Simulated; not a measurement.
# Li6Rh: a trial structure relaxed, part 3 of 3

Aim: relax a trial structure of Li6Rh and see where it ends.

DFT PBE, scalar-relativistic, plane waves, PAW. The steps go on from the part before.

### Step 6. Variant: mp_grid.grid [4, 4, 4], dispersion d3bjatm, lower_state_search standard

The input, input.yaml:

```yaml
crystal:
  lattice:
    - [5.5506512683, 0.0, 0.0]
    - [0.0, 5.5506512683, 0.0]
    - [0.0, 0.0, 5.5506512683]
  atoms:
    - { symbol: Li, position: [0.1851798455, 0.5, 0.5] }
    - { symbol: Li, position: [0.5, 0.1851798455, 0.5] }
    - { symbol: Li, position: [0.8148201545, 0.5, 0.5] }
    - { symbol: Li, position: [0.5, 0.8148201545, 0.5] }
    - { symbol: Li, position: [0.5, 0.5, 0.1851798455] }
    - { symbol: Li, position: [0.5, 0.5, 0.8148201545] }
    - { symbol: Rh, position: [0.0, 0.0, 0.0], spin: 1.15 }
basis:
  ecutwfc: 420
kpoints:
  mp_grid: { grid: [4, 4, 4] }
hamiltonian:
  xc: pbe
  dispersion: d3bjatm
scf:
  occupations: { method: gaussian, width: 0.1 }
  lower_state_search: standard
output:
  forces: true
  eigenvalues: true
  stress: true
magnetization:
  spin_polarized: true
```

On the command line:

```console
$ dft run input.yaml --threads 1 --pin off --max-ram 2048MiB --backend cpu --events-out ev --progress --plain --runs-dir out
```

Output:

```text
Warning: RAYON_NUM_THREADS=1 ignored (pool sized by the plan → 1); use --threads N
Engine: dft, x86_64-unknown-linux-gnu
Pseudopotentials: kind: paw
Pseudopotential: Li, paw, valence charge 3, recommended cutoff 420 eV (normal), Li.paw
Pseudopotential: Rh, paw, valence charge 17, recommended cutoff 420 eV (normal), Rh.paw
Functional definition: PBE
  parameter kappa = 0.804
  parameter beta = 0.06672455060314922
  exchange = pbe_x(kappa = kappa, mu = beta*pi^2/3)
  correlation = pbe_c(beta = beta)
Crystal: 7 atoms, lattice volume = 171.014 Å³
Basis set: ecut = 420 eV, 3407 PW (Γ), exchange–correlation on 80×80×80 points (8 copies of the dense FFT grid, shifted against one another)
Bands: 26, of which v1, the nominal top of the filled ones, is band 18 counted from 1 (17 counted from 0)
Symmetry: 48 space group operations
Space group: Pm-3m (ITA 221), of the structure as read, at distance tolerance 5.6e-5 Å
Magnetic group: BNS 221.92 (UNI 1594), of the structure as read, at distance tolerance 5.6e-5 Å
k-points: 10 of 64
Non-local potential: Li, projectors of the file, l = 0: 3, l = 1: 2, l = 2: 1
Non-local potential: Rh, projectors of the file, l = 0: 3, l = 1: 2, l = 2: 2, l = 3: 1
PAW form: soft (Blöchl's): semilocal exchange-correlation on the pseudo side does not see the compensation charge
PAW one-centre angular grid: Li, 110 points (default); XC on 64 Gauss nodes
PAW one-centre angular grid: Rh, 590 points (default); XC on 64 Gauss nodes
Starting moments: Σ|m| = 1.15 μB on 1 of 7 sites
Initial wavefunctions: pseudopotential atomic-orbital guess
Functional: x = pbe(κ = 0.804, μ = 0.2195149727645171), c = pbe(β = 0.06672455060314922)
SCF iter   1: F=—  HF=-7627.736357 eV  |F-HF|=—  |Δ(HF+E_count)|=         —  Δρ=7.97e-2 (↑3.10e-2 ↓7.97e-2)  dr2=6.25e1  dr2_m=1.06e0  M=2.513 μB ∫|m|=3.233 μB  β_m=0.30  ethr=3.10e-3  ⟨swp⟩=6.5  Hψ=2472  notcnv=0
Mixer restart at iter 1: flushing history
preconditioner: auto → Kerker (q_TF=auto, 2.094 Å⁻¹)  [metal: Δε(μ)=0.005 eV  Ē_g=3.180 eV  σ=0.100 eV  W_gap=0.03  n_scr=26 (ndim 8)  ℏωp=11.0 eV  f_vac=0.000  D(μ)=7.66/eV (n_scr^D=80)]
spin=Collinear: Kerker preconditioning applied to the charge; magnetization (m = ρ↑ − ρ↓) channel mixes plain (no charge-response kernel on spin).
SCF iter   2: F=—  HF=-7627.082312 eV  |F-HF|=—  |Δ(HF+E_count)|=   6.54e-1  Δρ=3.61e-2 (↑1.56e-2 ↓3.61e-2)  dr2=1.57e1  dr2_m=4.67e-1  M=1.751 μB ∫|m|=3.040 μB  β_m=0.40  ethr=3.10e-3  ⟨swp⟩=3.4  Hψ=1318  notcnv=0  defer=32
SCF iter   3: F=—  HF=-7624.575557 eV  |F-HF|=—  |Δ(HF+E_count)|=    2.51e0  Δρ=1.73e-2 (↑1.17e-2 ↓1.73e-2)  dr2=2.54e0  dr2_m=7.48e-2  M=1.177 μB ∫|m|=2.270 μB  β_m=0.64  ethr=3.10e-3  ⟨swp⟩=2.5  Hψ=921  notcnv=0  defer=40
SCF iter   4: F=—  HF=-7624.498929 eV  |F-HF|=—  |Δ(HF+E_count)|=   7.66e-2  Δρ=7.47e-3 (↑3.46e-3 ↓7.47e-3)  dr2=2.91e-1  dr2_m=2.15e-2  M=0.958 μB ∫|m|=1.694 μB  β_m=0.75  ethr=3.10e-3  ⟨swp⟩=2.0  Hψ=1011  notcnv=0  defer=49
SCF iter   5: F=—  HF=-7624.632084 eV  |F-HF|=—  |Δ(HF+E_count)|=   1.33e-1  Δρ=6.71e-3 (↑1.83e-3 ↓6.71e-3)  dr2=1.50e-1  dr2_m=2.16e-2  M=0.779 μB ∫|m|=1.465 μB  β_m=0.87  ethr=8.32e-4  ⟨swp⟩=2.0  Hψ=823  notcnv=0  defer=49
SCF iter   6: F=—  HF=-7624.610503 eV  |F-HF|=—  |Δ(HF+E_count)|=   2.16e-2  Δρ=4.08e-3 (↑9.99e-4 ↓4.08e-3)  dr2=6.22e-2  dr2_m=4.50e-3  M=0.755 μB ∫|m|=1.426 μB  β_m=0.85  ethr=4.30e-4  ⟨swp⟩=2.0  Hψ=857  notcnv=0  defer=47
SCF iter   7: F=—  HF=-7624.627523 eV  |F-HF|=—  |Δ(HF+E_count)|=   1.70e-2  Δρ=1.44e-3 (↑3.73e-4 ↓1.44e-3)  dr2=9.21e-3  dr2_m=5.61e-4  M=0.767 μB ∫|m|=1.438 μB  β_m=0.93  ethr=1.78e-4  ⟨swp⟩=1.8  Hψ=668  notcnv=0  defer=47
SCF iter   8: F=—  HF=-7624.630539 eV  |F-HF|=—  |Δ(HF+E_count)|=   3.02e-3  Δρ=4.40e-4 (↑8.40e-5 ↓4.40e-4)  dr2=8.83e-4  dr2_m=7.54e-5  M=0.778 μB ∫|m|=1.444 μB  β_m=0.96  ethr=2.63e-5  ⟨swp⟩=2.0  Hψ=658  notcnv=0  defer=47
SCF iter   9: F=—  HF=-7624.630637 eV  |F-HF|=—  |Δ(HF+E_count)|=   9.76e-5  Δρ=1.53e-4 (↑2.85e-5 ↓1.53e-4)  dr2=3.03e-5  dr2_m=1.04e-5  M=0.774 μB ∫|m|=1.440 μB  β_m=0.98  ethr=2.52e-6  ⟨swp⟩=2.0  Hψ=654  notcnv=0  defer=47
SCF iter  10: F=—  HF=-7624.630710 eV  |F-HF|=—  |Δ(HF+E_count)|=   7.26e-5  Δρ=5.91e-5 (↑1.34e-5 ↓5.91e-5)  dr2=9.08e-6  dr2_m=1.10e-6  M=0.772 μB ∫|m|=1.439 μB  β_m=0.99  ethr=8.65e-8  ⟨swp⟩=1.5  Hψ=561  notcnv=0  defer=47
SCF iter  11: F=—  HF=-7624.630710 eV  |F-HF|=—  |Δ(HF+E_count)|=   5.88e-7  Δρ=4.63e-6 (↑3.46e-6 ↓4.63e-6)  dr2=3.98e-8  dr2_m=1.69e-8  M=0.771 μB ∫|m|=1.439 μB  β_m=1.00  ethr=2.59e-8  ⟨swp⟩=2.0  Hψ=634  notcnv=0  defer=47
SCF iter  12: F=—  HF=-7624.630710 eV  |F-HF|=—  |Δ(HF+E_count)|=   6.40e-8  Δρ=2.88e-6 (↑1.45e-6 ↓2.88e-6)  dr2=3.93e-8  dr2_m=3.44e-9  M=0.771 μB ∫|m|=1.439 μB  β_m=1.00  ethr=1.14e-10  ⟨swp⟩=2.0  Hψ=816  notcnv=0  defer=47
SCF iter  13: F=—  HF=-7624.630710 eV  |F-HF|=—  |Δ(HF+E_count)|=   1.01e-8  Δρ=6.01e-7 (↑3.39e-7 ↓6.01e-7)  dr2=7.15e-10  dr2_m=2.88e-10  M=0.771 μB ∫|m|=1.439 μB  β_m=1.00  ethr=1.12e-10  ⟨swp⟩=2.0  Hψ=675  notcnv=0  defer=47
SCF iter  14: F=-7624.630710 eV  HF=-7624.630710 eV  |F-HF|=5.47e-9  |Δ(HF+E_count)|=  9.07e-10  Δρ=1.15e-6 (↑1.68e-7 ↓1.15e-6)  dr2=6.26e-9  dr2_m=4.47e-10  M=0.771 μB ∫|m|=1.439 μB  ethr=2.04e-12  ⟨swp⟩=6.5  Hψ=1917  notcnv=0
SCF 1 converged in 14 iterations: F = -7624.630710 eV  dr2 = 6.26e-9
SCF converged after 14 iterations
Magnetization: 0.7709 μB (17.8855 up, 17.1145 down)
Absolute magnetization: 1.4395 μB (∫|ρ↑−ρ↓|, with the PAW one-centre terms)
Spin contamination: 0.1639 ħ² per cell (⟨S²⟩ above its minimum at these occupations)
Per-site moments (μB) at R_I (Å): [(-0.007067707617712232, 0.8479917140377429), (-0.00706770761771232, 0.8479917140377429), (-0.007067707617712236, 0.8479917140377429), (-0.007067707617712267, 0.8479917140377429), (-0.007067707617712315, 0.8479917140377429), (-0.0070677076177122575, 0.8479917140377429), (1.1008526806380143, 1.6736207768130649)]
Free energy (F): -7624.630710 eV
Harris-Foulkes:  -7624.630710 eV  (|F-HF|=5.47e-9)
Internal energy: -7624.605779 eV  (E = F + TS)
E sigma→0 (E₀):  -7624.618245 eV
Entropy (-TS):   -0.024931 eV (-3.562 meV/atom)
Fermi energy:    1.475630 eV
--- Per-component energies (eV) ---
  E_band       = -954.298837
  E_kinetic    = 699.804803
  E_local      = -4223.364541  (includes V_loc(G=0)·N_el)
  E_nonlocal   = 163.410865
  E_hartree    = 1553.193106
  E_xc         = -276.814401
  E_vxc        = -348.606662  (∫ρ·V_xc dr)
  E_paw        = -3716.448903  (= ΣΔE_a)
  E_vpaw       = -351.935719  (= ΣTr[D̂ρ^β])
  E_aug_tail   = 0.000978  (compensation charges beyond the density's cutoff)
  E_ewald      = -1822.940053
  E_disp       = -1.447635  (pairwise vdW)
  E_smearing   = -0.024931  (= −TS)
  E_closure    = 0.000000  (closes the sum)
  Σ components = -7624.630710   (vs F -7624.630710, Δ=0.00e0)
--- Forces (eV/Å), atoms counted from 1 ---
  atom   1  Li     0.00591045    -0.00000000     0.00000000
  atom   2  Li     0.00000000     0.00591045     0.00000000
  atom   3  Li    -0.00591045     0.00000000     0.00000000
  atom   4  Li    -0.00000000    -0.00591045     0.00000000
  atom   5  Li    -0.00000000     0.00000000     0.00591045
  atom   6  Li    -0.00000000     0.00000000    -0.00591045
  atom   7  Rh    -0.00000000     0.00000000     0.00000000
  max |Σ_I F_I| component: 1.07e-17 eV/Å
--- Stress (GPa, compression-positive) ---
       -1.367310       0.000000       0.000000
        0.000000      -1.367310       0.000000
        0.000000       0.000000      -1.367310
  P = ⅓ Tr σ = -1.3673 GPa (-13.673 kbar)
--- Band table (eV; the first three rows and the last of 20) ---
  k-point 0 ↑: bands = ["-75.8687", "-45.9624", "-45.8828", "-45.8828", "-45.7774", "-45.7774", "-45.7774", "-43.8149", "-43.8149", "-43.8149", "-1.5665", "0.2450", "0.2450", "0.6684", "0.6684", "0.6684", "1.1005", "1.9001", "1.9001", "1.9001", "3.5666", "3.5666", "5.1199", "5.8371", "5.8371", "5.8371"]
  k-point 1 ↑: bands = ["-75.8687", "-45.9552", "-45.8942", "-45.8828", "-45.7774", "-45.7774", "-45.7733", "-43.8149", "-43.8149", "-43.8149", "-1.3336", "0.1530", "0.2581", "0.5598", "0.5941", "0.5941", "0.6756", "1.9116", "2.2448", "2.2448", "3.6656", "4.3469", "4.4381", "4.4381", "4.7806", "5.5668"]
  k-point 2 ↑: bands = ["-75.8687", "-45.9444", "-45.9087", "-45.8828", "-45.7774", "-45.7774", "-45.7695", "-43.8150", "-43.8149", "-43.8149", "-0.7323", "-0.6050", "0.2714", "0.4670", "0.5343", "0.5343", "0.6829", "1.9111", "3.0403", "3.0403", "3.2289", "3.2289", "3.8089", "4.4452", "5.0720", "5.1543"]
  k-point 9 ↓: bands = ["-75.1389", "-45.9213", "-45.9213", "-45.9213", "-45.8441", "-45.7636", "-45.7636", "-43.0484", "-43.0484", "-43.0484", "-0.1399", "0.6005", "0.6005", "0.6005", "1.3941", "1.3941", "1.3941", "1.5255", "1.5255", "2.1651", "2.3491", "2.3491", "2.3491", "5.6138", "5.6138", "5.6138"]
```

Run time: 4.2 s. Hardware: 1 thread of Intel Xeon 6975P-C (Granite Rapids), shared host; peak memory 0.52 GiB.

```csv
run,ending,energy change,pressure (GPa),gap (eV),abs. moment (μB),force (eV/Å),cycles,time
step 5,converged,0,0.0,0.00,1.43,0.00,-,64 s
variant,converged,-210.3 meV/atom (offset of the dispersion model),-1.4,0.00,1.44,0.01,14,4.2 s
```

Changing the k-point mesh, dispersion term and search for lower states moves the energy by -210.3 meV/atom, and the pressure goes from 0.0 to -1.4 GPa.

### Step 7. Results

The summary covers parts 1 to 3. Changes of volume or cell count from the first structure of part 1.

| quantity | value |
| --- | --- |
| symmetry at the end (tolerance 0.05 Å) | space group Pm-3m (No. 221) |
| conventional cell | a = 5.551 Å, b = 5.551 Å, c = 5.551 Å, α = 90.00°, β = 90.00°, γ = 90.00° |
| volume | 24.43 Å³/atom |
| energy over the elements | +1.12 eV/atom |
| gap on the mesh | none (metal) |
| total moment | 0.70 μB/cell |

In words: The space group Pm-3m (No. 221) is kept, and the volume per atom grows by 124.2 % from the first guess. With a positive formation energy it can't be a ground state. No finished test with a distortion of lower symmetry is shown, so the end may be a saddle point. Other magnetic orders were not searched.
